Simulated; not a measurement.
# YCo2Ge2: the cost of one run

Method: DFT r²SCAN, scalar-relativistic, plane waves, PAW.

4 further runs of the same task are left out: 4 that didn't finish.

**1. The structure to begin with**

It takes space group I4/mmm (No. 139, tetragonal). Conventional cell: a = 3.941 Å, b = 3.941 Å, c = 10.083 Å, α = 90.00°, β = 90.00°, γ = 90.00°. Around Y (site symmetry 4/mmm) lie 8 Ge at 3.07 Å and 8 Co at 3.20 Å. Co (site symmetry -4m2) is surrounded by 4 Ge at 2.32 Å. Ge (site symmetry 4mm) is surrounded by 4 Co at 2.32 Å and 1 Ge at 2.58 Å.

Coordinates:

```
CELL_PARAMETERS angstrom
-1.97053 1.97053 5.04132
1.97053 -1.97053 5.04132
1.97053 1.97053 -5.04132
ATOMIC_POSITIONS crystal
Y 0.00000 0.00000 0.00000
Co 0.75000 0.25000 0.50000
Co 0.25000 0.75000 0.50000
Ge 0.62777 0.62777 0.00000
Ge 0.37223 0.37223 0.00000
```

An earlier run at r²SCAN left this cell at 15.660 Å³/atom and 0.01 GPa (14×14×14 mesh). The large moments point both ways and cancel.

**2. Field gradients and densities at the nuclei**

input.yaml reads:

```yaml
crystal:
  lattice:
    - [-1.9705337039, 1.9705337039, 5.0413155767]
    - [1.9705337039, -1.9705337039, 5.0413155767]
    - [1.9705337039, 1.9705337039, -5.0413155767]
  atoms:
    - { symbol: "Y", position: [0.0, 0.0, 0.0] }
    - { symbol: Co, position: [0.75, 0.25, 0.5], spin: 0.79 }
    - { symbol: Co, position: [0.25, 0.75, 0.5], spin: -0.79 }
    - { symbol: Ge, position: [0.6277652863, 0.6277652863, 0.0] }
    - { symbol: Ge, position: [0.3722347137, 0.3722347137, 0.0] }
basis:
  ecutwfc: 500
  ecutrho_ratio: 4
kpoints:
  mp_grid: { grid: [14, 14, 14] }
hamiltonian:
  xc: r2scan
scf:
  occupations: { method: gaussian, width: 0.05 }
output:
  forces: true
  stress: true
  eigenvalues: true
  populations: true
  efg:
    contact_densities: true
    quadrupole_moments_barn: { Ge: -0.196, Co: 0.42 }
magnetization:
  spin_polarized: true
checkpoint:
  read: start.run
  write: ck
  compress: false
  write_wavefunctions: false
  write_every: 100000
```

start.run is the folder with the converged state of an earlier run on this cell.

On the command line:

```bash
$ dft run input.yaml --threads 4 --pin off --max-ram 10240MiB --backend cpu --events-out ev --progress --plain --runs-dir out
```

**Question.** How long does this run take on 4 threads of Intel Xeon Platinum 8259CL at 2.50GHz (Skylake/Cascade Lake), shared host, and how much memory does it need?

About 2 min, with a peak of 1.8 GiB.
